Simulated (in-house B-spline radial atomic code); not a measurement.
**Og: binding energies from hole states**

How tightly is each shell of Og bound, and how much do the other electrons relax when one leaves?

Program: in-house B-spline radial atomic code version 1. Level of theory: Dirac-Coulomb relativistic LDA (MacDonald-Vosko exchange, VWN5), spherical fractional occupations, Fermi nucleus, basis-set limit. These are calculated values, not measurements, unless marked.

## 1. The atom as given

```
element       : oganesson (Z = 118)
charge        : 0
electrons     : 118
configuration : [Rn] 5f14 6d10 7s2 7p6
Hamiltonian   : Dirac-Coulomb
nucleus       : Fermi, rms radius 6.135 fm
```

The outer shells:

[Rn] 5f14 6d10 7s2 7p6
```
[Rn] core
5f [↑↓][↑↓][↑↓][↑↓][↑↓][↑↓][↑↓]
6d [↑↓][↑↓][↑↓][↑↓][↑↓]
7s [↑↓]
7p [↑↓][↑↓][↑↓]
```

## 2. The parent atom

Input settings:

```ini
Z = 118
electrons = 118.0
configuration = [Rn] 5f14 6d10 7s2 7p6
hamiltonian = dirac
method = lda_x_rel,vwn
spin_polarised = False
nucleus = fermi
rms_radius = 6.1351936736526005
mass_number = 295
atomic_mass = 295.216178
speed_of_light = 137.035999084
```

From the run's result record (rounded, not every field):

```text
status: converged
scf [iteration, energy, orbital gradient]:
  - [1, -54605.5295857, 6.88]
  - [2, -54622.4059186, 0.621]
  - [3, -54623.8381239, 0.226]
  - [4, -54623.9379175, 0.0945]
  - [5, -54623.9487186, 0.018]
  - [6, -54623.9497298, 0.0034]
  - [7, -54623.9498286, 0.000624]
  - [8, -54623.9498341, 0.000108]
  - [9, -54623.9498346, 2.18e-05]
  - [10, -54623.9498347, 1.21e-06]
  - [11, -54623.9498347, 1.67e-08]
energy [hartree]: {"total": -54623.9498347, "kinetic": 82822.9630663, "nuclear": -155931.683438, "coulomb": 19049.9828736, "xc": -565.212336448}
qed [hartree]: {"uehling": -46.11763, "wichmann_kroll": 2.985442}
recoil [hartree]: 0.04440442
orbitals [hartree, bohr; first row names the columns]:
  - ["name", "occ", "eps", "<r>", "<r^2>", "<1/r>", "r_max", "density_at_nucleus", "small_component", "hyperfine_A/g_I (MHz)"]
  - ["1s1/2", 2.0, -8063.1191, 0.0088906, 0.00011738, 213.0, 0.0045531, 17401000.0, 0.234, 1991100000.0]
  - ["2s1/2", 2.0, -1684.0634, 0.036385, 0.0016473, 58.317, 0.031292, 4008200.0, 0.058669, 418390000.0]
  - ["2p1/2", 2.0, -1650.1058, 0.027645, 0.0010253, 59.982, 0.019453, 1055500.0, 0.059817, 183310000.0]
  - ["2p3/2", 4.0, -1119.0929, 0.042109, 0.0021699, 30.51, 0.032601, "-", 0.043127, 3735400.0]
  - ["3s1/2", 2.0, -457.87582, 0.09733, 0.011035, 20.071, 0.091022, 1000700.0, 0.020702, 103160000.0]
  - ["3p1/2", 2.0, -439.63101, 0.089243, 0.0094893, 20.37, 0.081994, 295660.0, 0.020936, 47824000.0]
  - ["3p3/2", 4.0, -309.7456, 0.11502, 0.015453, 12.534, 0.10725, "-", 0.015948, 988590.0]
  - ["3d3/2", 4.0, -279.68343, 0.097643, 0.011216, 12.44, 0.080554, "-", 0.015878, 530260.0]
  - ["3d5/2", 6.0, -258.95413, 0.10442, 0.012698, 11.415, 0.08653, "-", 0.01491, 180420.0]
  - ["4s1/2", 2.0, -134.8283, 0.20889, 0.049552, 8.4582, 0.20195, 297200.0, 0.0082048, 30627000.0]
  - ["4p1/2", 2.0, -125.4489, 0.2035, 0.047485, 8.4582, 0.19553, 88574.0, 0.0081795, 14098000.0]
  - ["4p3/2", 4.0, -87.718502, 0.24995, 0.071085, 5.801, 0.24126, "-", 0.0062412, 293100.0]
  - ["4d3/2", 4.0, -72.837345, 0.24049, 0.066674, 5.6409, 0.22698, "-", 0.0060157, 149970.0]
  - ["4d5/2", 6.0, -67.091984, 0.25231, 0.073152, 5.2709, 0.23827, "-", 0.0056437, 50736.0]
  - ["5s1/2", 2.0, -37.278004, 0.40908, 0.18757, 3.9218, 0.39936, 92608.0, 0.0032252, 9553600.0]
  - ["5p1/2", 2.0, -32.890845, 0.41266, 0.19175, 3.8439, 0.40039, 26935.0, 0.0031302, 4267400.0]
  - ["5p3/2", 4.0, -21.600129, 0.50098, 0.28178, 2.8129, 0.48426, "-", 0.002326, 87196.0]
  - ["4f5/2", 6.0, -47.535248, 0.23084, 0.061347, 5.0707, 0.19286, "-", 0.0052923, 28530.0]
  - ["4f7/2", 8.0, -45.806991, 0.23632, 0.064143, 4.9335, 0.19762, "-", 0.0051379, 14715.0]
  - ["5d3/2", 4.0, -15.13799, 0.52271, 0.30947, 2.621, 0.49558, "-", 0.0020819, 40713.0]
  - ["5d5/2", 6.0, -13.597834, 0.54746, 0.33914, 2.4665, 0.51799, "-", 0.0019298, 13600.0]
  - ["6s1/2", 2.0, -7.9748449, 0.80892, 0.72806, 1.7937, 0.77336, 24915.0, 0.0010525, 2572200.0]
  - ["6p1/2", 2.0, -6.2495251, 0.84818, 0.80305, 1.6952, 0.80138, 6758.5, 0.0009594, 1069400.0]
  - ["6p3/2", 4.0, -3.5492047, 1.057, 1.2469, 1.2613, 0.9847, "-", 0.00064157, 19795.0]
  - ["5f5/2", 6.0, -5.8012753, 0.60607, 0.42357, 2.1402, 0.54184, "-", 0.0015111, 6074.4]
  - ["5f7/2", 8.0, -5.4413917, 0.62015, 0.44336, 2.0836, 0.55333, "-", 0.0014533, 3098.9]
  - ["6d3/2", 4.0, -1.4520374, 1.2619, 1.8018, 1.0391, 1.1183, "-", 0.00044826, 6958.5]
  - ["6d5/2", 6.0, -1.1960257, 1.3434, 2.0458, 0.96829, 1.1804, "-", 0.00039678, 2217.6]
  - ["7s1/2", 2.0, -0.99209692, 1.8148, 3.6827, 0.72887, 1.6339, 4497.6, 0.00022376, 464440.0]
  - ["7p1/2", 2.0, -0.54104331, 2.0981, 4.9763, 0.62397, 1.8173, 964.93, 0.0001644, 152650.0]
  - ["7p3/2", 4.0, -0.20979333, 2.9702, 10.096, 0.42511, 2.4569, "-", 7.702e-05, 1972.3]
sum_r [bohr^k]: {"-1": 1322.999, "1": 67.71816, "2": 98.78604}
density_at_nucleus [bohr^-3]: 48606570.0
```

It took 1.8 s on 1 thread, shared host.

## 3. The 1s hole

Changes to the settings of step 2:

```diff
@@ -1,4 +1,4 @@
 Z = 118
-electrons = 118.0
-configuration = [Rn] 5f14 6d10 7s2 7p6
+electrons = 117.0
+configuration = 1s1 2s2 2p6 3s2 3p6 3d10 4s2 4p6 4d10 4f14 5s2 5p6 5d10 5f14 6s2 6p6 6d10 7s2 7p6
 hamiltonian = dirac
```

Main fields:

```text
status: converged
scf [iteration, energy, orbital gradient]:
  - [1, -46500.7582982, 4.56]
  - [2, -46506.0744423, 0.295]
  - [3, -46508.1890502, 0.143]
  - [4, -46508.2481798, 0.0617]
  - [5, -46508.2532548, 0.0115]
  - [6, -46508.2540609, 0.00212]
  - [7, -46508.2541364, 0.000199]
  - [8, -46508.2541375, 7.22e-05]
  - [9, -46508.2541378, 2.5e-06]
  - [10, -46508.2541378, 2.86e-07]
energy [hartree]: {"total": -46508.2541378, "kinetic": 68246.0263253, "nuclear": -132563.244845, "coulomb": 18376.7870309, "xc": -567.822649036}
qed [hartree]: {"uehling": -30.06963, "wichmann_kroll": 1.942724}
recoil [hartree]: 0.0436006
orbitals [hartree, bohr; first row names the columns]:
  - ["name", "occ", "eps", "<r>"]
  - ["1s1/2", 1.0, -8168.6299, 0.0088384]
  - ["2s1/2", 2.0, -1716.6173, 0.036033]
  - ["2p1/2", 2.0, -1692.4422, 0.027205]
  - ["2p3/2", 4.0, -1141.9976, 0.0417]
  - ["3s1/2", 2.0, -468.56638, 0.096329]
  - ["3p1/2", 2.0, -452.29983, 0.087993]
  - ["3p3/2", 4.0, -317.58515, 0.1138]
  - ["3d3/2", 4.0, -287.23242, 0.09653]
  - ["3d5/2", 6.0, -265.66678, 0.10336]
  - ["4s1/2", 2.0, -138.91471, 0.20657]
  - ["4p1/2", 2.0, -130.02091, 0.20062]
  - ["4p3/2", 4.0, -90.780795, 0.24701]
  - ["4d3/2", 4.0, -75.695393, 0.23741]
  - ["4d5/2", 6.0, -69.690678, 0.24928]
  - ["4f5/2", 6.0, -49.829178, 0.22777]
  - ["4f7/2", 8.0, -48.01756, 0.23327]
  - ["5s1/2", 2.0, -39.007897, 0.40383]
  - ["5p1/2", 2.0, -34.727378, 0.40608]
  - ["5p3/2", 4.0, -22.913124, 0.4938]
  - ["5d3/2", 4.0, -16.321192, 0.5141]
  - ["5d5/2", 6.0, -14.695583, 0.5387]
  - ["5f5/2", 6.0, -6.7074864, 0.59257]
  - ["5f7/2", 8.0, -6.3221589, 0.60633]
  - ["6s1/2", 2.0, -8.7865642, 0.79452]
  - ["6p1/2", 2.0, -7.0591325, 0.82918]
  - ["6p3/2", 4.0, -4.1734646, 1.0321]
  - ["6d3/2", 4.0, -1.9834357, 1.2165]
  - ["6d5/2", 6.0, -1.6984154, 1.2921]
  - ["7s1/2", 2.0, -1.4099723, 1.7408]
  - ["7p1/2", 2.0, -0.92794346, 1.966]
  - ["7p3/2", 4.0, -0.51684257, 2.6422]
sum_r [bohr^k]: {"-1": 1124.429, "1": 64.87859, "2": 85.60966}
energy_minus_base [hartree]: 8115.6957
```

Run time: 1.5 s. Hardware: 1 thread, shared host.

energy_minus_base is the energy less that of the reference run.

## 4. The 2s hole

Input settings:

```ini
Z = 118
electrons = 117.0
configuration = 1s2 2s1 2p6 3s2 3p6 3d10 4s2 4p6 4d10 4f14 5s2 5p6 5d10 5f14 6s2 6p6 6d10 7s2 7p6
hamiltonian = dirac
method = lda_x_rel,vwn
spin_polarised = False
nucleus = fermi
rms_radius = 6.1351936736526005
mass_number = 295
atomic_mass = 295.216178
speed_of_light = 137.035999084
```

Main fields:

```text
status: converged
scf [iteration, energy, orbital gradient]:
  - [1, -52918.7477557, 7.35]
  - [2, -52928.2476002, 0.539]
  - [3, -52930.2825604, 0.256]
  - [4, -52930.3506996, 0.11]
  - [5, -52930.3570764, 0.0154]
  - [6, -52930.3579415, 0.00273]
  - [7, -52930.3580461, 0.000248]
  - [8, -52930.3580481, 7.95e-05]
  - [9, -52930.3580484, 5.32e-06]
  - [10, -52930.3580484, 3.66e-07]
energy [hartree]: {"total": -52930.3580484, "kinetic": 79126.4983854, "nuclear": -150082.91432, "coulomb": 18582.5908801, "xc": -556.532994103}
qed [hartree]: {"uehling": -42.82244, "wichmann_kroll": 2.79241}
recoil [hartree]: 0.04238741
orbitals [hartree, bohr; first row names the columns]:
  - ["name", "occ", "eps", "<r>"]
  - ["1s1/2", 2.0, -8095.5091, 0.0088829]
  - ["2s1/2", 1.0, -1703.1472, 0.036262]
  - ["2p1/2", 2.0, -1671.9415, 0.027525]
  - ["2p3/2", 4.0, -1135.8845, 0.04191]
  - ["3s1/2", 2.0, -465.77698, 0.09674]
  - ["3p1/2", 2.0, -448.44047, 0.088558]
  - ["3p3/2", 4.0, -316.30428, 0.11415]
  - ["3d3/2", 4.0, -287.15069, 0.096633]
  - ["3d5/2", 6.0, -265.73692, 0.10341]
  - ["4s1/2", 2.0, -138.15062, 0.20728]
  - ["4p1/2", 2.0, -128.98628, 0.20162]
  - ["4p3/2", 4.0, -90.444201, 0.2476]
  - ["4d3/2", 4.0, -75.686461, 0.23755]
  - ["4d5/2", 6.0, -69.729265, 0.24931]
  - ["4f5/2", 6.0, -49.943306, 0.22761]
  - ["4f7/2", 8.0, -48.128229, 0.23311]
  - ["5s1/2", 2.0, -38.786569, 0.40506]
  - ["5p1/2", 2.0, -34.433386, 0.40787]
  - ["5p3/2", 4.0, -22.825867, 0.49487]
  - ["5d3/2", 4.0, -16.330009, 0.51426]
  - ["5d5/2", 6.0, -14.717255, 0.53865]
  - ["5f5/2", 6.0, -6.7440457, 0.59186]
  - ["5f7/2", 8.0, -6.3576228, 0.60559]
  - ["6s1/2", 2.0, -8.7351555, 0.79697]
  - ["6p1/2", 2.0, -6.9931846, 0.833]
  - ["6p3/2", 4.0, -4.1601728, 1.0342]
  - ["6d3/2", 4.0, -1.9912021, 1.216]
  - ["6d5/2", 6.0, -1.7078974, 1.2907]
  - ["7s1/2", 2.0, -1.4031624, 1.7461]
  - ["7p1/2", 2.0, -0.92012037, 1.9758]
  - ["7p3/2", 4.0, -0.51659135, 2.6453]
sum_r [bohr^k]: {"-1": 1273.311, "1": 64.91584, "2": 85.81827}
energy_minus_base [hartree]: 1693.59179
```

Wall time 1.5 s (1 thread, shared host).

## 5. The 2p1/2 hole

In configurations, a minus sign after the shell means j = l − 1/2 and a plus sign j = l + 1/2; the count of electrons follows.

Input settings:

```ini
Z = 118
electrons = 117.0
configuration = 1s2 2s2 2p-1 2p+4 3s2 3p6 3d10 4s2 4p6 4d10 4f14 5s2 5p6 5d10 5f14 6s2 6p6 6d10 7s2 7p6
hamiltonian = dirac
method = lda_x_rel,vwn
spin_polarised = False
nucleus = fermi
rms_radius = 6.1351936736526005
mass_number = 295
atomic_mass = 295.216178
speed_of_light = 137.035999084
```

Main fields:

```text
status: converged
scf [iteration, energy, orbital gradient]:
  - [1, -52950.1849809, 6.72]
  - [2, -52958.2194638, 0.499]
  - [3, -52960.2750153, 0.238]
  - [4, -52960.3397763, 0.102]
  - [5, -52960.3456267, 0.0136]
  - [6, -52960.3464745, 0.00247]
  - [7, -52960.3465658, 0.000227]
  - [8, -52960.3465674, 7.77e-05]
  - [9, -52960.3465677, 4.42e-06]
  - [10, -52960.3465677, 3.53e-07]
energy [hartree]: {"total": -52960.3465677, "kinetic": 79027.0253597, "nuclear": -149969.122154, "coulomb": 18536.6429368, "xc": -554.892710684}
qed [hartree]: {"uehling": -45.05371, "wichmann_kroll": 2.899029}
recoil [hartree]: 0.05036671
orbitals [hartree, bohr; first row names the columns]:
  - ["name", "occ", "eps", "<r>"]
  - ["1s1/2", 2.0, -8105.2742, 0.0088819]
  - ["2s1/2", 2.0, -1705.9275, 0.036219]
  - ["2p1/2", 1.0, -1677.1599, 0.027459]
  - ["2p3/2", 4.0, -1138.2256, 0.041838]
  - ["3s1/2", 2.0, -466.27145, 0.096666]
  - ["3p1/2", 2.0, -449.26324, 0.08844]
  - ["3p3/2", 4.0, -316.76012, 0.11403]
  - ["3d3/2", 4.0, -287.2535, 0.096577]
  - ["3d5/2", 6.0, -265.77026, 0.10337]
  - ["4s1/2", 2.0, -138.27752, 0.20716]
  - ["4p1/2", 2.0, -129.1957, 0.20142]
  - ["4p3/2", 4.0, -90.563249, 0.24739]
  - ["4d3/2", 4.0, -75.712256, 0.23746]
  - ["4d5/2", 6.0, -69.734234, 0.24927]
  - ["4f5/2", 6.0, -49.909347, 0.22766]
  - ["4f7/2", 8.0, -48.095032, 0.23316]
  - ["5s1/2", 2.0, -38.820922, 0.40485]
  - ["5p1/2", 2.0, -34.49074, 0.40751]
  - ["5p3/2", 4.0, -22.857216, 0.4945]
  - ["5d3/2", 4.0, -16.333768, 0.51412]
  - ["5d5/2", 6.0, -14.715336, 0.53859]
  - ["5f5/2", 6.0, -6.7332291, 0.59207]
  - ["5f7/2", 8.0, -6.3470599, 0.60581]
  - ["6s1/2", 2.0, -8.7418955, 0.79658]
  - ["6p1/2", 2.0, -7.0051468, 0.83224]
  - ["6p3/2", 4.0, -4.16541, 1.0334]
  - ["6d3/2", 4.0, -1.9900935, 1.2159]
  - ["6d5/2", 6.0, -1.7059165, 1.2909]
  - ["7s1/2", 2.0, -1.4036147, 1.7454]
  - ["7p1/2", 2.0, -0.92129342, 1.9741]
  - ["7p3/2", 4.0, -0.51684966, 2.6438]
sum_r [bohr^k]: {"-1": 1272.442, "1": 64.90533, "2": 85.75439}
energy_minus_base [hartree]: 1663.60327
```

Wall time 1.5 s (1 thread, shared host).

Radial density 4πr²n(r) and radial functions P(r) = rR(r):

| r (bohr) | 4πr²n | 2p3/2 | 7p3/2 |
| --- | --- | --- | --- |
| 0.00137 | 131.3 | 0.0881 | 0.0027 |
| 0.00218 | 177.4 | 0.1945 | 0.0059 |
| 0.00346 | 212.6 | 0.4164 | 0.0126 |
| 0.00551 | 215.4 | 0.8586 | 0.0257 |
| 0.00876 | 182.3 | 1.6492 | 0.0481 |
| 0.0139 | 163.4 | 2.8381 | 0.0780 |
| 0.0222 | 203.8 | 4.1426 | 0.0968 |
| 0.0353 | 212.3 | 4.6064 | 0.0574 |
| 0.0561 | 207.2 | 3.3730 | -0.0630 |
| 0.0892 | 246.6 | 1.2881 | -0.1223 |
| 0.142 | 180.0 | 0.1781 | 0.0732 |
| 0.226 | 181.8 | 0.0051 | 0.1332 |
| 0.359 | 87.24 | 0.0000 | -0.2135 |
| 0.571 | 71.89 | 0.0000 | 0.0265 |
| 0.909 | 31.05 | 0.0000 | 0.3461 |
| 1.45 | 13.14 | 0.0000 | -0.2953 |
| 2.30 | 4.492 | 0.0000 | -0.7220 |
| 3.66 | 0.8282 | 0.0000 | -0.4238 |
| 5.82 | 0.02971 | 0.0000 | -0.0853 |
| 9.25 | 6.872e-05 | 0.0000 | -0.0041 |

Clear maxima of the radial density (full grid of the record): 0.0044, 0.028, 0.089, 0.18 bohr.

## 6. The 2p3/2 hole

Input settings:

```ini
Z = 118
electrons = 117.0
configuration = 1s2 2s2 2p-2 2p+3 3s2 3p6 3d10 4s2 4p6 4d10 4f14 5s2 5p6 5d10 5f14 6s2 6p6 6d10 7s2 7p6
hamiltonian = dirac
method = lda_x_rel,vwn
spin_polarised = False
nucleus = fermi
rms_radius = 6.1351936736526005
mass_number = 295
atomic_mass = 295.216178
speed_of_light = 137.035999084
```

Main fields:

```text
status: converged
scf [iteration, energy, orbital gradient]:
  - [1, -53484.5551443, 6.36]
  - [2, -53494.9481525, 0.473]
  - [3, -53496.9686816, 0.224]
  - [4, -53497.0386209, 0.0927]
  - [5, -53497.0452681, 0.0151]
  - [6, -53497.0461539, 0.00268]
  - [7, -53497.0462551, 0.000243]
  - [8, -53497.046257, 7.85e-05]
  - [9, -53497.0462573, 5.31e-06]
  - [10, -53497.0462573, 3.69e-07]
energy [hartree]: {"total": -53497.0462573, "kinetic": 81685.682678, "nuclear": -153245.507796, "coulomb": 18617.0046888, "xc": -554.225827817}
qed [hartree]: {"uehling": -46.20048, "wichmann_kroll": 2.989077}
recoil [hartree]: 0.04562247
orbitals [hartree, bohr; first row names the columns]:
  - ["name", "occ", "eps", "<r>"]
  - ["1s1/2", 2.0, -8085.9875, 0.0088896]
  - ["2s1/2", 2.0, -1700.8558, 0.036296]
  - ["2p1/2", 2.0, -1669.2153, 0.027561]
  - ["2p3/2", 3.0, -1134.7405, 0.04194]
  - ["3s1/2", 2.0, -465.33357, 0.096807]
  - ["3p1/2", 2.0, -447.93016, 0.088637]
  - ["3p3/2", 4.0, -316.11471, 0.1142]
  - ["3d3/2", 4.0, -287.03959, 0.096678]
  - ["3d5/2", 6.0, -265.67029, 0.10344]
  - ["4s1/2", 2.0, -138.03348, 0.20739]
  - ["4p1/2", 2.0, -128.85414, 0.20176]
  - ["4p3/2", 4.0, -90.398259, 0.24768]
  - ["4d3/2", 4.0, -75.662617, 0.23761]
  - ["4d5/2", 6.0, -69.716539, 0.24936]
  - ["4f5/2", 6.0, -49.964171, 0.22759]
  - ["4f7/2", 8.0, -48.149026, 0.23309]
  - ["5s1/2", 2.0, -38.753506, 0.40525]
  - ["5p1/2", 2.0, -34.397019, 0.40811]
  - ["5p3/2", 4.0, -22.814835, 0.49501]
  - ["5d3/2", 4.0, -16.325944, 0.51437]
  - ["5d5/2", 6.0, -14.716099, 0.53872]
  - ["5f5/2", 6.0, -6.7506392, 0.59174]
  - ["5f7/2", 8.0, -6.3641608, 0.60546]
  - ["6s1/2", 2.0, -8.7277508, 0.79734]
  - ["6p1/2", 2.0, -6.9855079, 0.83347]
  - ["6p3/2", 4.0, -4.1588177, 1.0344]
  - ["6d3/2", 4.0, -1.9915143, 1.2161]
  - ["6d5/2", 6.0, -1.7086464, 1.2907]
  - ["7s1/2", 2.0, -1.4021639, 1.7469]
  - ["7p1/2", 2.0, -0.91925125, 1.977]
  - ["7p3/2", 4.0, -0.51658242, 2.6456]
sum_r [bohr^k]: {"-1": 1300.238, "1": 64.9213, "2": 85.84821}
energy_minus_base [hartree]: 1126.90358
```

Run time: 1.5 s. Hardware: 1 thread, shared host.

## 7. The 3s hole

Input settings:

```ini
Z = 118
electrons = 117.0
configuration = 1s2 2s2 2p6 3s1 3p6 3d10 4s2 4p6 4d10 4f14 5s2 5p6 5d10 5f14 6s2 6p6 6d10 7s2 7p6
hamiltonian = dirac
method = lda_x_rel,vwn
spin_polarised = False
nucleus = fermi
rms_radius = 6.1351936736526005
mass_number = 295
atomic_mass = 295.216178
speed_of_light = 137.035999084
```

Main fields:

```text
status: converged
scf [iteration, energy, orbital gradient]:
  - [1, -54147.4830154, 6.7]
  - [2, -54161.3343131, 0.58]
  - [3, -54163.2425135, 0.266]
  - [4, -54163.3282457, 0.103]
  - [5, -54163.3369555, 0.0229]
  - [6, -54163.3379979, 0.00356]
  - [7, -54163.3381155, 0.000259]
  - [8, -54163.3381178, 7.83e-05]
  - [9, -54163.3381181, 6.47e-06]
  - [10, -54163.3381181, 4.15e-07]
energy [hartree]: {"total": -54163.3381181, "kinetic": 81845.969603, "nuclear": -154195.770558, "coulomb": 18745.4225499, "xc": -558.959712948}
qed [hartree]: {"uehling": -45.32084, "wichmann_kroll": 2.939688}
recoil [hartree]: 0.04375631
orbitals [hartree, bohr; first row names the columns]:
  - ["name", "occ", "eps", "<r>"]
  - ["1s1/2", 2.0, -8073.7499, 0.0088889]
  - ["2s1/2", 2.0, -1691.9547, 0.036363]
  - ["2p1/2", 2.0, -1658.4836, 0.027623]
  - ["2p3/2", 4.0, -1126.5434, 0.042075]
  - ["3s1/2", 1.0, -463.3638, 0.0971]
  - ["3p1/2", 2.0, -445.41309, 0.089003]
  - ["3p3/2", 4.0, -314.61913, 0.11461]
  - ["3d3/2", 4.0, -285.08412, 0.097229]
  - ["3d5/2", 6.0, -264.13264, 0.10396]
  - ["4s1/2", 2.0, -137.66037, 0.20781]
  - ["4p1/2", 2.0, -128.38095, 0.20229]
  - ["4p3/2", 4.0, -90.091324, 0.24828]
  - ["4d3/2", 4.0, -75.319812, 0.23838]
  - ["4d5/2", 6.0, -69.450517, 0.25006]
  - ["4f5/2", 6.0, -50.062397, 0.22773]
  - ["4f7/2", 8.0, -48.260144, 0.23317]
  - ["5s1/2", 2.0, -38.671877, 0.40588]
  - ["5p1/2", 2.0, -34.290384, 0.40895]
  - ["5p3/2", 4.0, -22.748335, 0.49599]
  - ["5d3/2", 4.0, -16.258536, 0.51572]
  - ["5d5/2", 6.0, -14.667783, 0.53994]
  - ["5f5/2", 6.0, -6.7862323, 0.59139]
  - ["5f7/2", 8.0, -6.4023307, 0.60494]
  - ["6s1/2", 2.0, -8.7168266, 0.79834]
  - ["6p1/2", 2.0, -6.9694493, 0.83494]
  - ["6p3/2", 4.0, -4.1511752, 1.0361]
  - ["6d3/2", 4.0, -1.9859883, 1.2187]
  - ["6d5/2", 6.0, -1.706149, 1.2927]
  - ["7s1/2", 2.0, -1.4020869, 1.7479]
  - ["7p1/2", 2.0, -0.91826707, 1.9792]
  - ["7p3/2", 4.0, -0.51620191, 2.6481]
sum_r [bohr^k]: {"-1": 1308.258, "1": 64.95155, "2": 86.03008}
energy_minus_base [hartree]: 460.611717
```

It took 1.5 s on 1 thread, shared host.

(Continued in part 2 of 2.)
